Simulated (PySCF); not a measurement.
# Solver options tried on PbC (triplet)

Do solver options change the result for PbC (triplet), or only the number of cycles?

Program: PySCF 2.14.0. Level of theory: method and basis as typed in the scripts. These are calculated values, not measurements.

6 further runs of the same task are left out: 1 for a known fault of the program, 5 that didn't finish.

### 1 The starting structure

PbC (triplet): 2 atoms, charge 0, spin multiplicity 3.

Bond lengths: Pb1–C2 2.000 Å.

### 2 The run that the others are compared with

The input, input.py:

```python
from pyscf import gto, scf, mp

mol = gto.M(
    atom='Pb 0 0 0; C 0 0 2',
    basis='def2-tzvp',
    ecp={'Pb': 'def2-tzvp'},
    charge=0,
    spin=2,
    verbose=4,
)
mf = scf.UHF(mol)
mf.kernel()
mp.MP2(mf, frozen=5).kernel()
mf.dip_moment()
print('orbital energies (hartree):', [e[max(0, n-3):n+3].round(4) for e, n in zip(mf.mo_energy, mol.nelec)])
```

Run with:

```
> OMP_NUM_THREADS=1 python input.py
```

Its log is not repeated here.

In short: E(SCF) = -229.536081 Eh, E(MP2) − E(SCF) = -0.49978 Eh, ⟨S²⟩ = 2.084, μ = 3.07 D (of the SCF density).

The bond length is a typed value, not an optimised one. The triplet is typed in the script; nothing here shows that it is the ground state.

### 3 Smearing width 0.05 hartree

Variant 1 changes smearing width: none → 0.05 hartree; step after the SCF: mp2 → none.

input.py: that of step 2 with these lines changed.

```diff
@@ -1,2 +1,2 @@
-from pyscf import gto, scf, mp
+from pyscf import gto, scf
 
@@ -11,4 +11,4 @@
 mf = scf.UHF(mol)
+mf = scf.addons.smearing_(mf, sigma=0.05, method='fermi')
 mf.kernel()
-mp.MP2(mf, frozen=5).kernel()
 mf.dip_moment()
```

Run with:

```
> OMP_NUM_THREADS=1 python input.py
```

What it wrote:

```text
PySCF version 2.14.0

[INPUT] verbose = 4
[INPUT] num. atoms = 2
[INPUT] num. electrons = 28
[INPUT] charge = 0
[INPUT] spin (= nelec alpha-beta = 2S) = 2
[INPUT] symmetry False subgroup None
[INPUT] Mole.unit = angstrom
[INPUT] Symbol           X                Y                Z      unit          X                Y                Z       unit  Magmom
[INPUT]  1 Pb     0.000000000000   0.000000000000   0.000000000000 AA    0.000000000000   0.000000000000   0.000000000000 Bohr   0.0
[INPUT]  2 C      0.000000000000   0.000000000000   2.000000000000 AA    0.000000000000   0.000000000000   3.779452249130 Bohr   0.0

nuclear repulsion = 34.92569592072
number of shells = 27
number of NR pGTOs = 137
number of NR cGTOs = 81
basis = def2-tzvp
ecp = {'Pb': 'def2-tzvp'}

******** <class 'pyscf.scf.smearing.SmearingUHF'> ********
method = SmearingUHF
initial guess = minao
damping factor = 0
level_shift factor = 0
DIIS = <class 'pyscf.scf.diis.CDIIS'>
diis_start_cycle = 1
diis_space = 8
diis_damp = 0
SCF conv_tol = 1e-09
SCF conv_tol_grad = None
SCF max_cycles = 50
direct_scf = True
direct_scf_tol = 1e-13
number electrons alpha = 15  beta = 13
Set gradient conv threshold to 3.16228e-05
init E= -196.831888429412
    sigma = 0.05  Optimized mu = -0.519930038771  entropy = 4.3526147813
    Total E(T) = -228.454902524496  Free energy = -228.672533263561  E0 = -228.563717894029
cycle= 1 E= -228.454902524496  delta_E= -31.6  |g|= 3.01  |ddm|= 7.55
    sigma = 0.05  Optimized mu = -0.219380113133  entropy = 3.02460100072
    Total E(T) = -227.771138281215  Free energy = -227.922368331251  E0 = -227.846753306233
cycle= 2 E= -227.771138281215  delta_E= 0.684  |g|= 5.36  |ddm|= 3.18
    sigma = 0.05  Optimized mu = -0.091479694231  entropy = 4.79024597493
    Total E(T) = -229.036728052097  Free energy = -229.276240350844  E0 = -229.15648420147
cycle= 3 E= -229.036728052097  delta_E= -1.27  |g|=  1.4  |ddm|= 1.66
    sigma = 0.05  Optimized mu = -0.218240199048  entropy = 4.07667756323
    Total E(T) = -229.234469913382  Free energy = -229.438303791544  E0 = -229.336386852463
cycle= 4 E= -229.234469913382  delta_E= -0.198  |g|= 0.673  |ddm|= 0.677
    sigma = 0.05  Optimized mu = -0.190443650331  entropy = 4.1593894231
    Total E(T) = -229.269057529699  Free energy = -229.477027000854  E0 = -229.373042265276
cycle= 5 E= -229.269057529699  delta_E= -0.0346  |g|= 0.103  |ddm|= 0.167
    sigma = 0.05  Optimized mu = -0.185511215801  entropy = 4.1827754756
    Total E(T) = -229.269498347171  Free energy = -229.478637120951  E0 = -229.374067734061
cycle= 6 E= -229.269498347171  delta_E= -0.000441  |g|= 0.0191  |ddm|= 0.0524
    sigma = 0.05  Optimized mu = -0.187136807154  entropy = 4.19342749229
    Total E(T) = -229.270130393817  Free energy = -229.479801768432  E0 = -229.374966081124
cycle= 7 E= -229.270130393817  delta_E= -0.000632  |g|= 0.0167  |ddm|= 0.0461
    sigma = 0.05  Optimized mu = -0.187045343084  entropy = 4.1895589979
    Total E(T) = -229.269959663367  Free energy = -229.479437613262  E0 = -229.374698638314
cycle= 8 E= -229.269959663367  delta_E= 0.000171  |g|= 0.0158  |ddm|= 0.0126
    sigma = 0.05  Optimized mu = -0.185708579009  entropy = 4.09041658748
    Total E(T) = -229.2729458455  Free energy = -229.477466674874  E0 = -229.375206260187
cycle= 9 E= -229.2729458455  delta_E= -0.00299  |g|= 0.00541  |ddm|= 0.11
    sigma = 0.05  Optimized mu = -0.184591432616  entropy = 4.03858489609
    Total E(T) = -229.275401018814  Free energy = -229.477330263619  E0 = -229.376365641216
cycle= 10 E= -229.275401018814  delta_E= -0.00246  |g|= 0.00215  |ddm|= 0.0356
    sigma = 0.05  Optimized mu = -0.184232152079  entropy = 4.03198623482
    Total E(T) = -229.275731726292  Free energy = -229.477331038033  E0 = -229.376531382163
cycle= 11 E= -229.275731726292  delta_E= -0.000331  |g|= 0.000595  |ddm|= 0.00587
    sigma = 0.05  Optimized mu = -0.18433397206  entropy = 4.03540747576
    Total E(T) = -229.275560613656  Free energy = -229.477330987444  E0 = -229.37644580055
cycle= 12 E= -229.275560613656  delta_E= 0.000171  |g|= 0.000127  |ddm|= 0.00217
    sigma = 0.05  Optimized mu = -0.184332404906  entropy = 4.03473439524
    Total E(T) = -229.275594233384  Free energy = -229.477330953146  E0 = -229.376462593265
cycle= 13 E= -229.275594233384  delta_E= -3.36e-05  |g|= 4.99e-05  |ddm|= 0.000377
    sigma = 0.05  Optimized mu = -0.184321503185  entropy = 4.03425243087
    Total E(T) = -229.275618320894  Free energy = -229.477330942437  E0 = -229.376474631666
cycle= 14 E= -229.275618320894  delta_E= -2.41e-05  |g|= 8.79e-06  |ddm|= 0.000298
    sigma = 0.05  Optimized mu = -0.184319466778  entropy = 4.03414933133
    Total E(T) = -229.275623475601  Free energy = -229.477330942168  E0 = -229.376477208884
cycle= 15 E= -229.275623475601  delta_E= -5.15e-06  |g|= 3.08e-06  |ddm|= 6e-05
    sigma = 0.05  Optimized mu = -0.184319282401  entropy = 4.03415799512
    Total E(T) = -229.275623042414  Free energy = -229.47733094217  E0 = -229.376476992292
cycle= 16 E= -229.275623042414  delta_E= 4.33e-07  |g|= 3.39e-07  |ddm|= 6.13e-06
    sigma = 0.05  Optimized mu = -0.184319236771  entropy = 4.03415684321
    Total E(T) = -229.27562310001  Free energy = -229.47733094217  E0 = -229.37647702109
cycle= 17 E= -229.27562310001  delta_E= -5.76e-08  |g|= 1.13e-07  |ddm|= 1.02e-06
    sigma = 0.05  Optimized mu = -0.184319251963  entropy = 4.03415765519
    Total E(T) = -229.275623059411  Free energy = -229.47733094217  E0 = -229.376477000791
cycle= 18 E= -229.275623059411  delta_E= 4.06e-08  |g|= 4.63e-08  |ddm|= 4.74e-07
    sigma = 0.05  Optimized mu = -0.184319256262  entropy = 4.0341579035
    Total E(T) = -229.275623046995  Free energy = -229.47733094217  E0 = -229.376476994583
cycle= 19 E= -229.275623046995  delta_E= 1.24e-08  |g|= 3.68e-08  |ddm|= 1.39e-07
    sigma = 0.05  Optimized mu = -0.184319263198  entropy = 4.03415840537
    Total E(T) = -229.275623021901  Free energy = -229.47733094217  E0 = -229.376476982036
cycle= 20 E= -229.275623021901  delta_E= 2.51e-08  |g|= 1.04e-08  |ddm|= 2.9e-07
    sigma = 0.05  Optimized mu = -0.184319263558  entropy = 4.03415839887
    Total E(T) = -229.275623022227  Free energy = -229.477330942171  E0 = -229.376476982199
cycle= 21 E= -229.275623022227  delta_E= -3.26e-10  |g|= 7.17e-09  |ddm|= 8.25e-09
    sigma = 0.05  Optimized mu = -0.184319264081  entropy = 4.03415840708
    Total E(T) = -229.275623021817  Free energy = -229.477330942171  E0 = -229.376476981994
Extra cycle  E= -229.275623021817  delta_E= 4.11e-10  |g|= 4.11e-09  |ddm|= 1.08e-08
converged SCF energy = -229.275623021817  <S^2> = -1.3287149e-12  2S+1 = 1
Dipole moment(X, Y, Z, Debye): -0.00000,  0.00000, -3.05850
orbital energies (hartree): [array([-0.2376, -0.2376, -0.1809,  0.0349,  0.0349,  0.0908]), array([-0.8089, -0.5266, -0.2376, -0.2376, -0.1809,  0.0349])]
```

Wall time 2.2 s (1 thread of Arm Neoverse V2, shared host).

This run: E(SCF) = -229.275623 Eh, ⟨S²⟩ = 0.000, μ = 3.06 D.

Smearing with one chemical potential does not keep the typed spin. The energy is that at the smeared occupations, without the entropy term. Smearing with one chemical potential need not keep the typed spin, and ⟨S²⟩ has no meaning at fractional occupations. Both spins end with the same levels: the smearing has lost the typed open shell.

### 4 Second-order solver on

Variant 2 changes second-order solver: off → on.

input.py: that of step 2 with these lines changed.

```diff
@@ -11,2 +11,3 @@
 mf = scf.UHF(mol)
+mf = mf.newton()
 mf.kernel()
```

Run with:

```
> OMP_NUM_THREADS=1 python input.py
```

What it wrote:

```text
[... 20 set-up lines left out, the same as in an earlier log ...]
******** <class 'pyscf.soscf.newton_ah.SecondOrderUHF'> ********
method = SecondOrderUHF
[... 13 set-up lines left out, the same as in an earlier log ...]
******** <class 'pyscf.scf.uhf.UHF'> Newton solver flags ********
SCF tol = 1e-09
conv_tol_grad = None
max. SCF cycles = 50
[... 2 set-up lines left out, the same as in an earlier log ...]
max_cycle_inner = 12
max_stepsize = 0.05
ah_start_tol = 1e+09
ah_level_shift = 0
ah_conv_tol = 1e-12
ah_lindep = 1e-14
ah_start_cycle = 1
ah_max_cycle = 40
ah_grad_trust_region = 2.5
kf_interval = 4
kf_trust_region = 5
canonicalization = True
Set conv_tol_grad to 3.16228e-05
[... the frontier-level lines of each cycle are left out ...]
[... 1 set-up line left out, the same as in an earlier log ...]
[... 1 set-up line left out, the same as in an earlier log ...]
[... 1 set-up line left out, the same as in an earlier log ...]
Initial guess E= -228.67740351423  |g|= 1.45935
macro= 0  E= -229.479381885656  delta_E= -0.801978  |g|= 0.745445  3 KF 15 JK
macro= 1  E= -229.567740406193  delta_E= -0.0883585  |g|= 0.0579036  3 KF 12 JK
macro= 2  E= -229.569394026454  delta_E= -0.00165362  |g|= 7.56555e-05  4 KF 16 JK
macro= 3  E= -229.569394026457  delta_E= -2.27374e-12  |g|= 8.58714e-06  1 KF 2 JK
Canonicalize SCF orbitals
macro X = 4  E=-229.569394026457  |g|= 8.58714e-06  total 12 KF 50 JK
converged SCF energy = -229.569394026457  <S^2> = 2.7239372  2S+1 = 3.4490214

******** <class 'pyscf.mp.ump2.UMP2'> ********
nocc = (np.int64(10), np.int64(8)), nmo = (76, 76)
frozen orbitals 5
E(UMP2) = -230.026812166498  E_corr = -0.457418140041431
E(SCS-UMP2) = -229.975964124468  E_corr = -0.4065700980114
E_corr(same-spin) = -0.164228850044212
E_corr(oppo-spin) = -0.293189289997219
Dipole moment(X, Y, Z, Debye):  0.00000,  0.00000, -1.86755
orbital energies (hartree): [array([-0.404 , -0.3987, -0.3644,  0.0196,  0.0483,  0.0954]), array([-0.693 , -0.4336, -0.2591, -0.0167,  0.0534,  0.116 ])]
```

It took 3.6 s on 1 thread of Arm Neoverse V2, shared host.

Result: E(SCF) = -229.569394 Eh (-0.9065 eV from the base), 4 macro-iterations, E(MP2) − E(SCF) = -0.45742 Eh, ⟨S²⟩ = 2.724, μ = 1.87 D (of the SCF density).

⟨S²⟩ = 2.72 against 2.00 for a pure state: the determinant is spin-contaminated.

### 5 Initial guess atom

Variant 3 changes initial guess: minao → atom.

input.py: that of step 2 with these lines changed.

```diff
@@ -11,2 +11,3 @@
 mf = scf.UHF(mol)
+mf.init_guess = 'atom'
 mf.kernel()
```

Run with:

```
> OMP_NUM_THREADS=1 python input.py
```

What it wrote:

```text
[... 20 set-up lines left out, the same as in an earlier log ...]
******** <class 'pyscf.scf.uhf.UHF'> ********
method = UHF
initial guess = atom
[... 13 set-up lines left out, the same as in an earlier log ...]
Spherically averaged atomic HF for {'C', 'Pb'}
[... 1 set-up line left out, the same as in an earlier log ...]
******** <class 'pyscf.scf.atom_hf.AtomSphAverageRHF'> ********
method = AtomSphAverageRHF
[... 12 set-up lines left out, the same as in an earlier log ...]
atom = Pb
[... 1 set-up line left out, the same as in an earlier log ...]
Initial guess from minao.
init E= -159.197023149202
cycle= 1 E= -191.27060150841  delta_E= -32.1  |g|=    0  |ddm|= 10.1
cycle= 2 E= -191.564008614368  delta_E= -0.293  |g|=    0  |ddm|= 3.21
cycle= 3 E= -191.64830664096  delta_E= -0.0843  |g|=    0  |ddm|= 1.03
cycle= 4 E= -191.650167367673  delta_E= -0.00186  |g|=    0  |ddm|= 0.177
cycle= 5 E= -191.650175897346  delta_E= -8.53e-06  |g|=    0  |ddm|= 0.0246
cycle= 6 E= -191.650176047494  delta_E= -1.5e-07  |g|=    0  |ddm|= 0.00357
cycle= 7 E= -191.650176048997  delta_E= -1.5e-09  |g|=    0  |ddm|= 0.000172
cycle= 8 E= -191.650176049018  delta_E= -2.07e-11  |g|=    0  |ddm|= 2.95e-05
Extra cycle  E= -191.650176049018  delta_E= 1.99e-13  |g|=    0  |ddm|= 4.48e-07
Atomic HF for atom  Pb  converged. SCF energy = -191.650176049018

******** <class 'pyscf.scf.atom_hf.AtomSphAverageRHF'> ********
method = AtomSphAverageRHF
initial guess = minao
damping factor = 0
level_shift factor = 0
DIIS = <class 'pyscf.scf.diis.CDIIS'>
diis_start_cycle = 1
diis_space = 8
diis_damp = 0
SCF conv_tol = 1e-09
SCF conv_tol_grad = None
SCF max_cycles = 50
direct_scf = True
direct_scf_tol = 1e-13
atom = C
Set gradient conv threshold to 3.16228e-05
Initial guess from minao.
init E= -37.2852691175423
cycle= 1 E= -37.3316491299503  delta_E= -0.0464  |g|=    0  |ddm|= 0.417
cycle= 2 E= -37.3386686158948  delta_E= -0.00702  |g|=    0  |ddm|= 0.195
cycle= 3 E= -37.3400976281246  delta_E= -0.00143  |g|=    0  |ddm|= 0.0534
cycle= 4 E= -37.3401094623504  delta_E= -1.18e-05  |g|=    0  |ddm|= 0.00784
cycle= 5 E= -37.3401095150855  delta_E= -5.27e-08  |g|=    0  |ddm|= 0.000642
cycle= 6 E= -37.3401095158364  delta_E= -7.51e-10  |g|=    0  |ddm|= 7.73e-05
Extra cycle  E= -37.3401095158372  delta_E= -7.82e-13  |g|=    0  |ddm|= 4.39e-06
Atomic HF for atom  C  converged. SCF energy = -37.3401095158372

init E= -229.518689595688
[... the frontier-level lines of each cycle are left out ...]

cycle= 1 E= -229.459122555117  delta_E= 0.0596  |g|= 0.302  |ddm|= 1.08
cycle= 2 E= -229.459854949278  delta_E= -0.000732  |g|= 0.346  |ddm|= 0.633
cycle= 3 E= -229.528697892417  delta_E= -0.0688  |g|= 0.0473  |ddm|= 0.307
cycle= 4 E= -229.534598293086  delta_E= -0.0059  |g|= 0.0313  |ddm|= 0.133
cycle= 5 E= -229.537817695293  delta_E= -0.00322  |g|= 0.0272  |ddm|= 0.0676
cycle= 6 E= -229.54128733896  delta_E= -0.00347  |g|= 0.0284  |ddm|= 0.0675
cycle= 7 E= -229.539024807375  delta_E= 0.00226  |g|= 0.0269  |ddm|= 0.0421
cycle= 8 E= -229.534163462629  delta_E= 0.00486  |g|= 0.0191  |ddm|= 0.14
cycle= 9 E= -229.534699866121  delta_E= -0.000536  |g|= 0.012  |ddm|= 0.0894
cycle= 10 E= -229.535218977089  delta_E= -0.000519  |g|= 0.00832  |ddm|= 0.0649
cycle= 11 E= -229.535777568744  delta_E= -0.000559  |g|= 0.0055  |ddm|= 0.0497
cycle= 12 E= -229.536068672068  delta_E= -0.000291  |g|= 0.0022  |ddm|= 0.05
cycle= 13 E= -229.536077829322  delta_E= -9.16e-06  |g|= 0.000912  |ddm|= 0.00691
cycle= 14 E= -229.536080828543  delta_E= -3e-06  |g|= 0.00044  |ddm|= 0.00373
cycle= 15 E= -229.536081307152  delta_E= -4.79e-07  |g|= 0.000226  |ddm|= 0.00193
cycle= 16 E= -229.536081464827  delta_E= -1.58e-07  |g|= 7.25e-05  |ddm|= 0.00121
cycle= 17 E= -229.536081487917  delta_E= -2.31e-08  |g|= 3.18e-05  |ddm|= 0.000374
cycle= 18 E= -229.536081487617  delta_E= 3e-10  |g|= 1.52e-05  |ddm|= 0.00025
Extra cycle  E= -229.536081488101  delta_E= -4.84e-10  |g|= 1.36e-05  |ddm|= 3.52e-05
converged SCF energy = -229.536081488101  <S^2> = 2.0834545  2S+1 = 3.0551298

******** <class 'pyscf.mp.ump2.UMP2'> ********
nocc = (np.int64(10), np.int64(8)), nmo = (76, 76)
frozen orbitals 5
E(UMP2) = -230.035863550316  E_corr = -0.499782062215137
E(SCS-UMP2) = -229.98841030522  E_corr = -0.452328817119307
E_corr(same-spin) = -0.170088066390989
E_corr(oppo-spin) = -0.329693995824148
Dipole moment(X, Y, Z, Debye): -0.00000,  0.00000, -3.06693
orbital energies (hartree): [array([-0.3858, -0.3712, -0.272 ,  0.0108,  0.0526,  0.0896]), array([-0.7128, -0.4515, -0.2833, -0.0121,  0.0403,  0.0513])]
```

Run time: 2.6 s. Hardware: 1 thread of Arm Neoverse V2, shared host.

Outcome: E(SCF) = -229.536081 Eh (no change), 18 cycles, E(MP2) − E(SCF) = -0.49978 Eh, ⟨S²⟩ = 2.083, μ = 3.07 D (of the SCF density).

(Part 1 of 2 ends here.)
